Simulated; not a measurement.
# TeW: magnetic states, part 3 of 3

The task, for TeW: relax the cell, then find which magnetic order is lowest, then follow the energy without spin against volume.

DFT PBEsol, scalar-relativistic, plane waves, PAW. The steps go on from the part before.

## Step 5: Start: antiferromagnetic in the cell, signs +-

Input file input.yaml:

```yaml
crystal:
  lattice:
    - [4.3537614373, 0.0, 0.0]
    - [-2.1768807187, 3.7704680067, 0.0]
    - [0.0, 0.0, 5.1359119566]
  atoms:
    - { symbol: W, position: [0.0, 0.0, 0.0], spin: 1.0 }
    - { symbol: W, position: [0.0, 0.0, 0.5], spin: -1.0 }
    - { symbol: Te, position: [0.3333333333, 0.6666666667, 0.25] }
    - { symbol: Te, position: [0.6666666667, 0.3333333333, 0.75] }
basis:
  ecutwfc: 420
kpoints:
  mp_grid: { grid: [12, 12, 8] }
hamiltonian:
  xc: pbesol
scf:
  occupations: { method: gaussian, width: 0.1 }
  lower_state_search: "off"
output:
  forces: true
  stress: true
  eigenvalues: true
  populations: true
magnetization:
  spin_polarized: true
```

Run with:

```sh
$ dft run input.yaml --threads 1 --pin off --max-ram 2560MiB --backend cpu --events-out ev --progress --plain --runs-dir out
```

Standard output (excerpt; [...] marks lines left out):

```text
Warning: RAYON_NUM_THREADS=1 ignored (pool sized by the plan → 1); use --threads N
[...]
Pseudopotentials: kind: paw
Pseudopotential: W, paw, valence charge 14, recommended cutoff 420 eV (normal), W.paw
Pseudopotential: Te, paw, valence charge 16, recommended cutoff 420 eV (normal), Te.paw
Functional definition: PBEsol
[...]
Crystal: 4 atoms, lattice volume = 84.310 Å³
Basis set: ecut = 420 eV, 1691 PW (Γ), exchange–correlation on 60×60×72 points (8 copies of the dense FFT grid, shifted against one another)
[...]
WARN: the starting moments were not kept: the SCF closed with an absolute magnetisation of 3.0e-5 μB, where they sum to 2 μB in size (2 sites). That is at most 0.1 of that sum. Measured as dr2_m measures the in/out step, that magnetisation stands 8.0e-11 eV from none, at or under the [...]
  atom   2  W     -0.00000000     0.00000000     0.00000000
  atom   3  Te    -0.00000000    -0.00000000    -0.00001684
  atom   4  Te     0.00000000     0.00000000     0.00001684
[...]
--- Stress (GPa, compression-positive) ---
        0.005235      -0.000000      -0.000000
       -0.000000       0.005235       0.000000
        0.000000       0.000000      -0.000367
  P = ⅓ Tr σ = 0.0034 GPa (0.034 kbar)
--- Band table (eV; the first three rows and the last of 262) ---
[...]
--- Löwdin populations: 4 sites ---
  site symbol       q [e]    m [muB]
     0      W     14.0905    -0.0000
     1      W     14.0905     0.0000
     2     Te     15.7118     0.0000
     3     Te     15.7118     0.0000
  spilling = 0.006588 (of n_electrons = 60.000000)
```

Run time: 1.8 min. Hardware: 1 thread of Intel Xeon at 2.70GHz, shared host; peak memory 0.8 GiB.

This run gives -8578.4274 eV/atom at zero smearing, pressure 0.00 GPa and no gap on the mesh. The moments have vanished. The log warns that the starting moments were lost.

## Step 6: Which state is lowest

All runs keep the base geometry. Signs run over the atoms with starting moments. Energies are extrapolated to zero smearing. The moments by site are integrated in spheres around the atoms, sized by the neighbour distance.

```csv
start,ends,energy above the lowest (meV/atom),site moments (μB),gap on the mesh (eV),pressure (GPa),CPU time
no spin,non-magnetic (imposed),0.00,none,metal,0.0,2.8 min
large parallel starting moments,non-magnetic,0.00,none over 0.05,metal,0.0,90 s
"antiferromagnetic in the cell, signs +-",non-magnetic,0.00,none over 0.05,metal,0.0,1.8 min
```

## Step 7: V/V0 = 1.06, start: no spin polarisation

Input file input.yaml:

```yaml
crystal:
  lattice:
    - [4.4391509872, 0.0, 0.0]
    - [-2.2195754936, 3.8444175262, 0.0]
    - [0.0, 0.0, 5.2366416858]
  atoms:
    - { symbol: W, position: [0.0, 0.0, 0.0] }
    - { symbol: W, position: [0.0, 0.0, 0.5] }
    - { symbol: Te, position: [0.3333333333, 0.6666666667, 0.25] }
    - { symbol: Te, position: [0.6666666667, 0.3333333333, 0.75] }
basis:
  ecutwfc: 420
kpoints:
  mp_grid: { grid: [12, 12, 8] }
hamiltonian:
  xc: pbesol
scf:
  occupations: { method: gaussian, width: 0.1 }
  lower_state_search: "off"
output:
  forces: true
  stress: true
  eigenvalues: true
```

Run with:

```sh
$ dft run input.yaml --threads 1 --pin off --max-ram 2560MiB --backend cpu --events-out ev --progress --plain --runs-dir out
```

Standard output (excerpt; [...] marks lines left out):

```text
Warning: RAYON_NUM_THREADS=1 ignored (pool sized by the plan → 1); use --threads N
[...]
Pseudopotentials: kind: paw
Pseudopotential: W, paw, valence charge 14, recommended cutoff 420 eV (normal), W.paw
Pseudopotential: Te, paw, valence charge 16, recommended cutoff 420 eV (normal), Te.paw
Functional definition: PBEsol
[...]
Crystal: 4 atoms, lattice volume = 89.368 Å³
[...]
--- Forces (eV/Å), atoms counted from 1 ---
  atom   1  W     -0.00000000     0.00000000     0.00000000
  atom   2  W     -0.00000000     0.00000000    -0.00000000
  atom   3  Te     0.00000000     0.00000000     0.00000000
  atom   4  Te    -0.00000000    -0.00000000    -0.00000000
[...]
--- Stress (GPa, compression-positive) ---
       -7.066442      -0.000000       0.000000
       -0.000000      -7.066442      -0.000000
        0.000000      -0.000000      -9.390280
  P = ⅓ Tr σ = -7.8411 GPa (-78.411 kbar)
--- Band table (eV; the first three rows and the last of 95) ---
[...]
```

Run time: 15 s. Hardware: 1 thread of Intel Xeon at 2.70GHz, shared host; peak memory 0.52 GiB.

This run gives -8578.3943 eV/atom at zero smearing, pressure -7.84 GPa and no gap on the mesh.

## Step 8: V/V0 = 1.12, start: no spin polarisation

Changes to input.yaml since step 7:

```diff
@@ -2,5 +2,5 @@
   lattice:
-    - [4.4391509872, 0.0, 0.0]
-    - [-2.2195754936, 3.8444175262, 0.0]
-    - [0.0, 0.0, 5.2366416858]
+    - [4.5213761168, 0.0, 0.0]
+    - [-2.2606880584, 3.9156265772, 0.0]
+    - [0.0, 0.0, 5.3336385085]
   atoms:
```

Run with:

```sh
$ dft run input.yaml --threads 1 --pin off --max-ram 2560MiB --backend cpu --events-out ev --progress --plain --runs-dir out
```

Standard output (excerpt; [...] marks lines left out):

```text
Warning: RAYON_NUM_THREADS=1 ignored (pool sized by the plan → 1); use --threads N
[...]
Pseudopotentials: kind: paw
Pseudopotential: W, paw, valence charge 14, recommended cutoff 420 eV (normal), W.paw
Pseudopotential: Te, paw, valence charge 16, recommended cutoff 420 eV (normal), Te.paw
Functional definition: PBEsol
[...]
Crystal: 4 atoms, lattice volume = 94.427 Å³
[...]
--- Forces (eV/Å), atoms counted from 1 ---
  atom   1  W      0.00000000     0.00000000    -0.00000000
  atom   2  W     -0.00000000    -0.00000000     0.00000000
  atom   3  Te     0.00000000     0.00000000     0.00000000
  atom   4  Te     0.00000000    -0.00000000     0.00000000
[...]
--- Stress (GPa, compression-positive) ---
      -11.996418       0.000000       0.000000
       -0.000000     -11.996418       0.000000
        0.000000       0.000000     -16.061971
  P = ⅓ Tr σ = -13.3516 GPa (-133.516 kbar)
--- Band table (eV; the first three rows and the last of 95) ---
[...]
```

It took 16 s on 1 thread of Intel Xeon at 2.70GHz, shared host; peak memory 0.54 GiB.

Result: -8578.3088 eV/atom at zero smearing, pressure -13.35 GPa and no gap on the mesh.

## Step 9: V/V0 = 1.2, start: no spin polarisation

Changes to input.yaml since step 8:

```diff
@@ -2,5 +2,5 @@
   lattice:
-    - [4.5213761168, 0.0, 0.0]
-    - [-2.2606880584, 3.9156265772, 0.0]
-    - [0.0, 0.0, 5.3336385085]
+    - [4.6265618995, 0.0, 0.0]
+    - [-2.3132809498, 4.0067201371, 0.0]
+    - [0.0, 0.0, 5.4577208513]
   atoms:
```

Run with:

```sh
$ dft run input.yaml --threads 1 --pin off --max-ram 2560MiB --backend cpu --events-out ev --progress --plain --runs-dir out
```

Standard output (excerpt; [...] marks lines left out):

```text
Warning: RAYON_NUM_THREADS=1 ignored (pool sized by the plan → 1); use --threads N
[...]
Pseudopotentials: kind: paw
Pseudopotential: W, paw, valence charge 14, recommended cutoff 420 eV (normal), W.paw
Pseudopotential: Te, paw, valence charge 16, recommended cutoff 420 eV (normal), Te.paw
Functional definition: PBEsol
[...]
Crystal: 4 atoms, lattice volume = 101.172 Å³
[...]
--- Forces (eV/Å), atoms counted from 1 ---
  atom   1  W      0.00000000    -0.00000000     0.00000000
  atom   2  W      0.00000000    -0.00000000    -0.00000000
  atom   3  Te     0.00000000     0.00000000    -0.00000000
  atom   4  Te    -0.00000000    -0.00000000     0.00000000
[...]
--- Stress (GPa, compression-positive) ---
      -16.248173      -0.000000      -0.000000
       -0.000000     -16.248173       0.000000
       -0.000000       0.000000     -22.014980
  P = ⅓ Tr σ = -18.1704 GPa (-181.704 kbar)
--- Band table (eV; the first three rows and the last of 95) ---
[...]
```

It took 14 s on 1 thread of Intel Xeon at 2.70GHz, shared host; peak memory 0.55 GiB.

Result: -8578.1403 eV/atom at zero smearing, pressure -18.17 GPa and no gap on the mesh.

## Step 10: V/V0 = 1.3, start: no spin polarisation

Changes to input.yaml since step 9:

```diff
@@ -2,5 +2,5 @@
   lattice:
-    - [4.6265618995, 0.0, 0.0]
-    - [-2.3132809498, 4.0067201371, 0.0]
-    - [0.0, 0.0, 5.4577208513]
+    - [4.7516642472, 0.0, 0.0]
+    - [-2.3758321236, 4.1150619483, 0.0]
+    - [0.0, 0.0, 5.6052977575]
   atoms:
```

Run with:

```sh
$ dft run input.yaml --threads 1 --pin off --max-ram 2560MiB --backend cpu --events-out ev --progress --plain --runs-dir out
```

Standard output (excerpt; [...] marks lines left out):

```text
Warning: RAYON_NUM_THREADS=1 ignored (pool sized by the plan → 1); use --threads N
[...]
Pseudopotentials: kind: paw
Pseudopotential: W, paw, valence charge 14, recommended cutoff 420 eV (normal), W.paw
Pseudopotential: Te, paw, valence charge 16, recommended cutoff 420 eV (normal), Te.paw
Functional definition: PBEsol
[...]
Crystal: 4 atoms, lattice volume = 109.603 Å³
[...]
--- Forces (eV/Å), atoms counted from 1 ---
  atom   1  W      0.00000000     0.00000000    -0.00000000
  atom   2  W      0.00000000    -0.00000000     0.00000000
  atom   3  Te     0.00000000     0.00000000     0.00000000
  atom   4  Te    -0.00000000    -0.00000000     0.00000000
[...]
--- Stress (GPa, compression-positive) ---
      -19.076200      -0.000000       0.000000
        0.000000     -19.076200       0.000000
        0.000000       0.000000     -26.303735
  P = ⅓ Tr σ = -21.4854 GPa (-214.854 kbar)
--- Band table (eV; the first three rows and the last of 95) ---
[...]
```

Run time: 16 s. Hardware: 1 thread of Intel Xeon at 2.70GHz, shared host; peak memory 0.56 GiB.

This run gives -8577.8760 eV/atom at zero smearing, pressure -21.49 GPa and no gap on the mesh.

## Step 11: Summary: the volume

The cell is scaled evenly at fixed fractional positions; V0 is the volume of the base cell. Start: no spin polarisation.

```csv
V/V0,energy above the lowest (meV/atom),pressure (GPa)
1.06,0.00,-7.8
1.12,85.5,-13.4
1.20,254,-18.2
1.30,518,-21.5
```

## Step 12: Summary of results

What follows sums up all 3 parts. Changes of volume or cell count from the first structure of part 1.

```
                                                               quantity                                                                       value
                                                           relaxed cell  a = 4.354 Å, b = 4.354 Å, c = 5.136 Å, α = 90.00°, β = 90.00°, γ = 120.00°
                                                   space group (0.01 Å)                                                          P6_3/mmc (No. 194)
                                                                 volume                                                               21.08 Å³/atom
formation energy (elements from runs with the same settings, not shown)                                                               +0.61 eV/atom
                                                         magnetic state                                   non-magnetic from all starts in the table
                             lowest point, start “no spin polarisation”                                                                 V/V0 = 1.06
```

In words: Relaxation raised the volume by 5.6 %. The shape changed too: the edges of the input's cell moved by +11.5, +11.5, -15.1 %. No start in the table keeps a moment. For the start “no spin polarisation” the lowest point lies at V/V0 = 1.06, the smallest volume tried; all points are expanded cells, and the minimum lies below them. The runs treat Te, W without spin-orbit coupling.
